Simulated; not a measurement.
# MnRh: the cost of one run

Method: DFT PBE, scalar-relativistic, plane waves, PAW.

2 further runs of the same task are left out: 1 that didn't finish, 1 set aside as unsound or not needed.

## 1. The structure to begin with

Symmetry: P4/mmm, No. 123, tetragonal system. The conventional cell has a = 2.779 Å, b = 2.779 Å, c = 3.560 Å, α = 90.00°, β = 90.00°, γ = 90.00°. Mn (site symmetry 4/mmm) has 8 Rh at 2.65 Å and 4 Mn at 2.78 Å as nearest neighbours. Around Rh (site symmetry 4/mmm) lie 8 Mn at 2.65 Å and 4 Rh at 2.78 Å.

As a file:

```cif
data_structure
_symmetry_space_group_name_H-M 'P 1'
_symmetry_Int_Tables_number 1
_cell_length_a 2.7789
_cell_length_b 2.7789
_cell_length_c 3.5600
_cell_angle_alpha 90.000
_cell_angle_beta 90.000
_cell_angle_gamma 90.000
_cell_volume 27.49
loop_
_atom_site_label
_atom_site_type_symbol
_atom_site_fract_x
_atom_site_fract_y
_atom_site_fract_z
_atom_site_occupancy
Mn1 Mn 0.00000 0.00000 0.00000 1
Rh1 Rh 0.50000 0.50000 0.50000 1
```

The cell is the deposited one, not relaxed. At PBE, an earlier run found 0.31 GPa for this cell of 13.746 Å³/atom (12×12×10 mesh), no gap, moments in the atoms' spheres Mn 3.23; Rh 0.08 μB.

## 2. Flat spin spiral, q = 0 Γ

Contents of input.yaml:

```yaml
crystal:
  lattice:
    - [2.7789289088, 0.0, 0.0]
    - [0.0, 2.7789289088, 0.0]
    - [0.0, 0.0, 3.5599990504]
  atoms:
    - { symbol: Mn, position: [0.0, 0.0, 0.0], spin: 3.55, spin_axis: [1.0, 0.0, 0.0] }
    - { symbol: Rh, position: [0.5, 0.5, 0.5] }
basis:
  ecutwfc: 420
  ecutrho_ratio: 4
kpoints:
  mp_grid: { grid: [12, 12, 10] }
hamiltonian:
  xc: pbe
scf:
  occupations: { method: gaussian, width: 0.05 }
output:
  forces: true
  stress: false
  eigenvalues: true
  populations: true
magnetization:
  noncollinear: true
  spin_orbit: false
  spin_spiral: { q: [0, 0, 0] }
```

On the command line:

```sh
$ dft run input.yaml --threads 4 --pin off --max-ram 9216MiB --backend cpu --events-out ev --progress --plain --runs-dir out
```

What time and memory should one allow on 4 threads of Intel Xeon 6975P-C (Granite Rapids), shared host?

About 18 s, with a peak of 0.68 GiB.
